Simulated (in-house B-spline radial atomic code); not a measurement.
# Rf⁴¹⁺: binding energies from hole states

How tightly is each shell of Rf⁴¹⁺ bound, and how much do the other electrons relax when one leaves?

The numbers are computed with in-house B-spline radial atomic code version 1 (Dirac-Hartree-Fock, average of configuration, Fermi nucleus, basis-set limit), except any that are marked as measured or tabulated.

## 1. Starting point

```
element       : rutherfordium (Z = 104)
charge        : +41
electrons     : 63
configuration : [Kr] 4d10 4f14 5s2 5p1
Hamiltonian   : Dirac-Coulomb
nucleus       : Fermi, rms radius 5.953 fm
```

The outer shells:

[Kr] 4d10 4f14 5s2 5p1
```
[Kr] core
4d [↑↓][↑↓][↑↓][↑↓][↑↓]
4f [↑↓][↑↓][↑↓][↑↓][↑↓][↑↓][↑↓]
5s [↑↓]
5p [↑ ][  ][  ]
```

The boxes draw the filling by Hund's rule, which heavy ions in jj coupling don't follow; these runs average over all states of the configuration.

The configuration is taken from the isoelectronic series, and need not be the lowest at this charge.

Settings of the run:

```ini
Z = 104
electrons = 63.0
configuration = [Kr] 4d10 4f14 5s2 5p1
hamiltonian = dirac
method = hf
spin_polarised = False
nucleus = fermi
rms_radius = 5.953235317554127
mass_number = 267
atomic_mass = 267.121787
speed_of_light = 137.035999084
```

This reference run was done before. Its total energy is -37819.174581 hartree, and its levels are (the highest eight at most):

| orbital | occupation | energy (eV) | <r> (bohr) |
| --- | --- | --- | --- |
| 4p3/2 | 4 | -2980.10 | 0.2919 |
| 4d3/2 | 4 | -2645.03 | 0.2832 |
| 4d5/2 | 6 | -2557.35 | 0.2935 |
| 4f5/2 | 6 | -2122.07 | 0.2716 |
| 4f7/2 | 8 | -2096.93 | 0.2764 |
| 5s1/2 | 2 | -1802.60 | 0.4868 |
| 5p1/2 | 0.333333 | -1711.89 | 0.4920 |
| 5p3/2 | 0.666667 | -1544.95 | 0.5455 |

## 2. The 4d3/2 hole

In configurations, a minus sign after the shell means j = l − 1/2 and a plus sign j = l + 1/2; the count of electrons follows.

Changes to the settings of step 1:

```diff
@@ -1,4 +1,4 @@
 Z = 104
-electrons = 63.0
-configuration = [Kr] 4d10 4f14 5s2 5p1
+electrons = 62.0
+configuration = 1s2 2s2 2p6 3s2 3p6 3d10 4s2 4p6 4d-3 4d+6 4f14 5s2 5p1
 hamiltonian = dirac
```

Main fields of the result record, rounded:

```text
{
  "status": "converged",
  "iterations": 9,
  "energy [hartree]": {"total": -37722.132936, "kinetic": 50265.2359268, "nuclear": -97411.4654159, "coulomb": 9943.75446308, "exact_exchange": -519.657909918},
  "breit [hartree]": {"gaunt": 65.45341, "retardation": -6.721904, "frequency_dependence": -1.803961},
  "qed [hartree]": {"self_energy": 59.24759, "uehling": -18.24368, "wichmann_kroll": 1.096234},
  "recoil [hartree]": 0.04132858,
  "total_with_corrections [hartree]": -37623.0639167,
  "orbitals [hartree, bohr; first row names the columns]": [
    ["name", "occ", "eps", "<r>"],
    ["1s1/2", 2.0, -5867.8683, 0.011244],
    ["2s1/2", 2.0, -1205.7003, 0.046217],
    ["2p1/2", 2.0, -1169.3303, 0.036662],
    ["2p3/2", 4.0, -904.62941, 0.048623],
    ["3s1/2", 2.0, -360.70064, 0.12102],
    ["3p1/2", 2.0, -343.94766, 0.1128],
    ["3p3/2", 4.0, -280.19217, 0.13389],
    ["3d3/2", 4.0, -254.65141, 0.11485],
    ["3d5/2", 6.0, -242.93913, 0.12069],
    ["4s1/2", 2.0, -138.50736, 0.25794],
    ["4p1/2", 2.0, -130.35899, 0.25438],
    ["4p3/2", 4.0, -112.22645, 0.29073],
    ["4d3/2", 3.0, -99.955808, 0.28167],
    ["4d5/2", 6.0, -96.727548, 0.29189],
    ["4f5/2", 6.0, -80.675045, 0.26955],
    ["4f7/2", 8.0, -79.891238, 0.27428],
    ["5s1/2", 2.0, -68.299465, 0.48299],
    ["5p1/2", 0.33333, -64.938388, 0.48783],
    ["5p3/2", 0.66667, -58.678177, 0.54026]
  ],
  "sum_r [bohr^k]": {"-1": 937.0738, "1": 12.65371, "2": 3.888255},
  "energy_minus_base [hartree]": 97.0416445,
  "energy_minus_base_with_corrections [hartree]": 96.9204549
}
```

Wall time 0.56 s (1 thread, shared host).

energy_minus_base is the energy less that of the reference run.

## 3. The 4d5/2 hole

Changes to the settings of step 2:

```diff
@@ -2,3 +2,3 @@
 electrons = 62.0
-configuration = 1s2 2s2 2p6 3s2 3p6 3d10 4s2 4p6 4d-3 4d+6 4f14 5s2 5p1
+configuration = 1s2 2s2 2p6 3s2 3p6 3d10 4s2 4p6 4d-4 4d+5 4f14 5s2 5p1
 hamiltonian = dirac
```

From the record:

```text
{
  "status": "converged",
  "iterations": 9,
  "energy [hartree]": {"total": -37725.3384955, "kinetic": 50275.1279584, "nuclear": -97428.6675206, "coulomb": 9948.07264719, "exact_exchange": -519.871580529},
  "breit [hartree]": {"gaunt": 65.49843, "retardation": -6.72227, "frequency_dependence": -1.801412},
  "qed [hartree]": {"self_energy": 59.24004, "uehling": -18.24336, "wichmann_kroll": 1.096216},
  "recoil [hartree]": 0.04132504,
  "total_with_corrections [hartree]": -37626.2295349,
  "orbitals [hartree, bohr; first row names the columns]": [
    ["name", "occ", "eps", "<r>"],
    ["1s1/2", 2.0, -5867.6998, 0.011244],
    ["2s1/2", 2.0, -1205.5659, 0.046218],
    ["2p1/2", 2.0, -1169.2495, 0.036665],
    ["2p3/2", 4.0, -904.453, 0.048624],
    ["3s1/2", 2.0, -360.61701, 0.12103],
    ["3p1/2", 2.0, -343.88781, 0.11281],
    ["3p3/2", 4.0, -280.09994, 0.13389],
    ["3d3/2", 4.0, -254.66392, 0.11472],
    ["3d5/2", 6.0, -242.79648, 0.12083],
    ["4s1/2", 2.0, -138.46399, 0.25797],
    ["4p1/2", 2.0, -130.57203, 0.25444],
    ["4p3/2", 4.0, -112.06987, 0.29084],
    ["4d3/2", 4.0, -99.949117, 0.28185],
    ["4d5/2", 5.0, -96.670241, 0.29187],
    ["4f5/2", 6.0, -80.780895, 0.26972],
    ["4f7/2", 8.0, -79.742442, 0.27433],
    ["5s1/2", 2.0, -68.285753, 0.48308],
    ["5p1/2", 0.33333, -64.949012, 0.48775],
    ["5p3/2", 0.66667, -58.658635, 0.54042]
  ],
  "sum_r [bohr^k]": {"-1": 937.2392, "1": 12.64673, "2": 3.883921},
  "energy_minus_base [hartree]": 93.836085,
  "energy_minus_base_with_corrections [hartree]": 93.7548367
}
```

Run time: 0.57 s. Hardware: 1 thread, shared host.

## 4. The 4f5/2 hole

Changes to the settings of step 3:

```diff
@@ -2,3 +2,3 @@
 electrons = 62.0
-configuration = 1s2 2s2 2p6 3s2 3p6 3d10 4s2 4p6 4d-4 4d+5 4f14 5s2 5p1
+configuration = 1s2 2s2 2p6 3s2 3p6 3d10 4s2 4p6 4d10 4f-5 4f+8 5s2 5p1
 hamiltonian = dirac
```

From the record:

```text
{
  "status": "converged",
  "iterations": 9,
  "energy [hartree]": {"total": -37741.3733659, "kinetic": 50291.4170782, "nuclear": -97456.4186813, "coulomb": 9944.32158939, "exact_exchange": -520.693352258},
  "breit [hartree]": {"gaunt": 65.5539, "retardation": -6.735692, "frequency_dependence": -1.803636},
  "qed [hartree]": {"self_energy": 59.24758, "uehling": -18.24277, "wichmann_kroll": 1.096181},
  "recoil [hartree]": 0.04134006,
  "total_with_corrections [hartree]": -37642.2164611,
  "orbitals [hartree, bohr; first row names the columns]": [
    ["name", "occ", "eps", "<r>"],
    ["1s1/2", 2.0, -5867.4271, 0.011244],
    ["2s1/2", 2.0, -1205.405, 0.046223],
    ["2p1/2", 2.0, -1169.0268, 0.036669],
    ["2p3/2", 4.0, -904.33112, 0.048632],
    ["3s1/2", 2.0, -360.75635, 0.12105],
    ["3p1/2", 2.0, -343.96118, 0.11282],
    ["3p3/2", 4.0, -280.27046, 0.13393],
    ["3d3/2", 4.0, -254.67368, 0.11471],
    ["3d5/2", 6.0, -242.99021, 0.12074],
    ["4s1/2", 2.0, -138.63403, 0.25788],
    ["4p1/2", 2.0, -130.6134, 0.25435],
    ["4p3/2", 4.0, -112.30699, 0.29062],
    ["4d3/2", 4.0, -99.891132, 0.28179],
    ["4d5/2", 6.0, -96.776795, 0.29177],
    ["4f5/2", 5.0, -80.866008, 0.26939],
    ["4f7/2", 8.0, -79.982054, 0.27398],
    ["5s1/2", 2.0, -68.317258, 0.48287],
    ["5p1/2", 0.33333, -64.963158, 0.48764],
    ["5p3/2", 0.66667, -58.690069, 0.54018]
  ],
  "sum_r [bohr^k]": {"-1": 937.5061, "1": 12.66152, "2": 3.892933},
  "energy_minus_base [hartree]": 77.8012146,
  "energy_minus_base_with_corrections [hartree]": 77.7679105
}
```

Wall time 0.56 s (1 thread, shared host).

## 5. The 4f7/2 hole

Changes to the settings of step 4:

```diff
@@ -2,3 +2,3 @@
 electrons = 62.0
-configuration = 1s2 2s2 2p6 3s2 3p6 3d10 4s2 4p6 4d10 4f-5 4f+8 5s2 5p1
+configuration = 1s2 2s2 2p6 3s2 3p6 3d10 4s2 4p6 4d10 4f-6 4f+7 5s2 5p1
 hamiltonian = dirac
```

From the record:

```text
{
  "status": "converged",
  "iterations": 9,
  "energy [hartree]": {"total": -37742.2874832, "kinetic": 50294.0142544, "nuclear": -97461.8713017, "coulomb": 9946.31915262, "exact_exchange": -520.74958865},
  "breit [hartree]": {"gaunt": 65.57574, "retardation": -6.735689, "frequency_dependence": -1.803122},
  "qed [hartree]": {"self_energy": 59.24415, "uehling": -18.24265, "wichmann_kroll": 1.096174},
  "recoil [hartree]": 0.04133752,
  "total_with_corrections [hartree]": -37643.1115482,
  "orbitals [hartree, bohr; first row names the columns]": [
    ["name", "occ", "eps", "<r>"],
    ["1s1/2", 2.0, -5867.3731, 0.011244],
    ["2s1/2", 2.0, -1205.3484, 0.046223],
    ["2p1/2", 2.0, -1168.9723, 0.036669],
    ["2p3/2", 4.0, -904.27254, 0.048632],
    ["3s1/2", 2.0, -360.70933, 0.12105],
    ["3p1/2", 2.0, -343.96617, 0.11284],
    ["3p3/2", 4.0, -280.19054, 0.13392],
    ["3d3/2", 4.0, -254.73464, 0.11477],
    ["3d5/2", 6.0, -242.86513, 0.12071],
    ["4s1/2", 2.0, -138.61457, 0.2579],
    ["4p1/2", 2.0, -130.68481, 0.25435],
    ["4p3/2", 4.0, -112.2542, 0.29068],
    ["4d3/2", 4.0, -100.03216, 0.28169],
    ["4d5/2", 6.0, -96.661033, 0.29192],
    ["4f5/2", 6.0, -80.905478, 0.26939],
    ["4f7/2", 7.0, -79.92189, 0.2741],
    ["5s1/2", 2.0, -68.311855, 0.4829],
    ["5p1/2", 0.33333, -64.969884, 0.4876],
    ["5p3/2", 0.66667, -58.681247, 0.54025]
  ],
  "sum_r [bohr^k]": {"-1": 937.5585, "1": 12.65857, "2": 3.89131},
  "energy_minus_base [hartree]": 76.8870973,
  "energy_minus_base_with_corrections [hartree]": 76.8728234
}
```

It took 0.6 s on 1 thread, shared host.

Radial density 4πr²n(r) and radial functions P(r) = rR(r):

| r (bohr) | 4πr²n | 4f7/2 | 5p3/2 |
| --- | --- | --- | --- |
| 0.00112 | 52.28 | 0.0000 | 0.0074 |
| 0.00165 | 78.17 | 0.0000 | 0.0148 |
| 0.00245 | 111.3 | 0.0000 | 0.0295 |
| 0.00362 | 145.6 | 0.0000 | 0.0570 |
| 0.00535 | 170.5 | 0.0001 | 0.1067 |
| 0.00791 | 173.4 | 0.0003 | 0.1908 |
| 0.0117 | 156.4 | 0.0013 | 0.3173 |
| 0.0173 | 152.0 | 0.0052 | 0.4683 |
| 0.0256 | 186.2 | 0.0198 | 0.5621 |
| 0.0378 | 204.9 | 0.0690 | 0.4285 |
| 0.0559 | 170.5 | 0.2150 | -0.0752 |
| 0.0827 | 190.7 | 0.5676 | -0.6829 |
| 0.122 | 184.7 | 1.1906 | -0.5317 |
| 0.181 | 130.0 | 1.8673 | 0.6378 |
| 0.267 | 140.8 | 1.9675 | 0.9084 |
| 0.395 | 57.45 | 1.2326 | -0.8215 |
| 0.585 | 10.51 | 0.3684 | -1.6522 |
| 0.865 | 0.5422 | 0.0368 | -0.5856 |
| 1.28 | 0.001549 | 0.0007 | -0.0393 |
| 1.89 | 6.239e-08 | 0.0000 | -0.0003 |

Clear maxima of the radial density (full grid of the record): 0.0065, 0.038, 0.10, 0.22 bohr.

X-ray form factor of the spherical density:

| sinθ/λ (1/Å) | f (electrons) |
| --- | --- |
| 0 | 62.000 |
| 0.1 | 61.714 |
| 0.2 | 60.871 |
| 0.3 | 59.507 |
| 0.4 | 57.685 |
| 0.6 | 52.978 |
| 0.8 | 47.438 |
| 1 | 41.717 |
| 1.4 | 31.487 |
| 1.8 | 24.011 |
| 2.5 | 16.750 |
| 4 | 10.828 |
| 6 | 6.312 |

## 6. The 5s hole

Changes to the settings of step 5:

```diff
@@ -2,3 +2,3 @@
 electrons = 62.0
-configuration = 1s2 2s2 2p6 3s2 3p6 3d10 4s2 4p6 4d10 4f-6 4f+7 5s2 5p1
+configuration = 1s2 2s2 2p6 3s2 3p6 3d10 4s2 4p6 4d10 4f14 5s1 5p1
 hamiltonian = dirac
```

From the record:

```text
{
  "status": "converged",
  "iterations": 9,
  "energy [hartree]": {"total": -37752.9523253, "kinetic": 50276.2641171, "nuclear": -97508.644614, "coulomb": 10003.1410601, "exact_exchange": -523.712888479},
  "breit [hartree]": {"gaunt": 65.51302, "retardation": -6.7287, "frequency_dependence": -1.804059},
  "qed [hartree]": {"self_energy": 59.14655, "uehling": -18.21127, "wichmann_kroll": 1.094436},
  "recoil [hartree]": 0.04126951,
  "total_with_corrections [hartree]": -37653.9010854,
  "orbitals [hartree, bohr; first row names the columns]": [
    ["name", "occ", "eps", "<r>"],
    ["1s1/2", 2.0, -5866.6086, 0.011244],
    ["2s1/2", 2.0, -1204.3493, 0.046221],
    ["2p1/2", 2.0, -1168.043, 0.036665],
    ["2p3/2", 4.0, -903.28519, 0.048627],
    ["3s1/2", 2.0, -359.5541, 0.12107],
    ["3p1/2", 2.0, -342.828, 0.11284],
    ["3p3/2", 4.0, -279.09721, 0.13396],
    ["3d3/2", 4.0, -253.59267, 0.11478],
    ["3d5/2", 6.0, -241.80032, 0.12076],
    ["4s1/2", 2.0, -137.73166, 0.25871],
    ["4p1/2", 2.0, -129.81251, 0.25493],
    ["4p3/2", 4.0, -111.54289, 0.29136],
    ["4d3/2", 4.0, -99.252045, 0.28268],
    ["4d5/2", 6.0, -96.016431, 0.29287],
    ["4f5/2", 6.0, -80.051239, 0.27092],
    ["4f7/2", 8.0, -79.121973, 0.27564],
    ["5s1/2", 1.0, -68.045736, 0.48436],
    ["5p1/2", 0.33333, -64.492953, 0.48979],
    ["5p3/2", 0.66667, -58.293849, 0.54304]
  ],
  "sum_r [bohr^k]": {"-1": 938.0074, "1": 12.49105, "2": 3.745948},
  "energy_minus_base [hartree]": 66.2222553,
  "energy_minus_base_with_corrections [hartree]": 66.0832861
}
```

Wall time 0.56 s (1 thread, shared host).

## 7. The 5p hole

Changes to the settings of step 6:

```diff
@@ -2,3 +2,3 @@
 electrons = 62.0
-configuration = 1s2 2s2 2p6 3s2 3p6 3d10 4s2 4p6 4d10 4f14 5s1 5p1
+configuration = 1s2 2s2 2p6 3s2 3p6 3d10 4s2 4p6 4d10 4f14 5s2
 hamiltonian = dirac
```

From the record:

```text
{
  "status": "converged",
  "iterations": 9,
  "energy [hartree]": {"total": -37760.3701947, "kinetic": 50298.4472607, "nuclear": -97545.3721901, "coulomb": 10012.1259361, "exact_exchange": -525.571201463},
  "breit [hartree]": {"gaunt": 65.50706, "retardation": -6.725652, "frequency_dependence": -1.797865},
  "qed [hartree]": {"self_energy": 59.22227, "uehling": -18.23871, "wichmann_kroll": 1.095897},
  "recoil [hartree]": 0.04132031,
  "total_with_corrections [hartree]": -37661.2658738,
  "orbitals [hartree, bohr; first row names the columns]": [
    ["name", "occ", "eps", "<r>"],
    ["1s1/2", 2.0, -5866.4902, 0.011244],
    ["2s1/2", 2.0, -1204.255, 0.046219],
    ["2p1/2", 2.0, -1167.918, 0.036666],
    ["2p3/2", 4.0, -903.16278, 0.048628],
    ["3s1/2", 2.0, -359.45918, 0.12106],
    ["3p1/2", 2.0, -342.6986, 0.11284],
    ["3p3/2", 4.0, -278.97061, 0.13396],
    ["3d3/2", 4.0, -253.46909, 0.11478],
    ["3d5/2", 6.0, -241.67691, 0.12076],
    ["4s1/2", 2.0, -137.66077, 0.25847],
    ["4p1/2", 2.0, -129.68823, 0.25499],
    ["4p3/2", 4.0, -111.42975, 0.29153],
    ["4d3/2", 4.0, -99.140065, 0.28275],
    ["4d5/2", 6.0, -95.908415, 0.29299],
    ["4f5/2", 6.0, -79.937668, 0.27101],
    ["4f7/2", 8.0, -79.010073, 0.27575],
    ["5s1/2", 2.0, -67.783917, 0.48477]
  ],
  "sum_r [bohr^k]": {"-1": 938.3613, "1": 12.4536, "2": 3.701153},
  "energy_minus_base [hartree]": 58.8043858,
  "energy_minus_base_with_corrections [hartree]": 58.7184977
}
```

Run time: 0.47 s. Hardware: 1 thread, shared host.

## 8. Binding energies

| hole | ΔSCF (eV) | with Breit, QED, recoil (eV) | −ε of the parent (eV) | −ε less ΔSCF (eV) |
| --- | --- | --- | --- | --- |
| 4d3/2 | 2640.64 | 2637.34 | 2645.03 | 4.39 |
| 4d5/2 | 2553.41 | 2551.20 | 2557.35 | 3.94 |
| 4f5/2 | 2117.08 | 2116.17 | 2122.07 | 4.99 |
| 4f7/2 | 2092.20 | 2091.82 | 2096.93 | 4.72 |
| 5s | 1802.00 | 1798.22 | 1802.60 | 0.60 |
| 5p | 1600.15 | 1597.81 | - | - |

**Reading.** Every ΔSCF value lies below −ε, since the other electrons relax into the hole: by 4.4 eV for 4d3/2 and 0.60 eV for 5s. The spin-orbit splitting of the 4f hole is 24.36 eV with those corrections. A dash stands where an open shell is averaged over j, so that no single parent level belongs to the hole. Values are for the free ion, measured from the vacuum level.
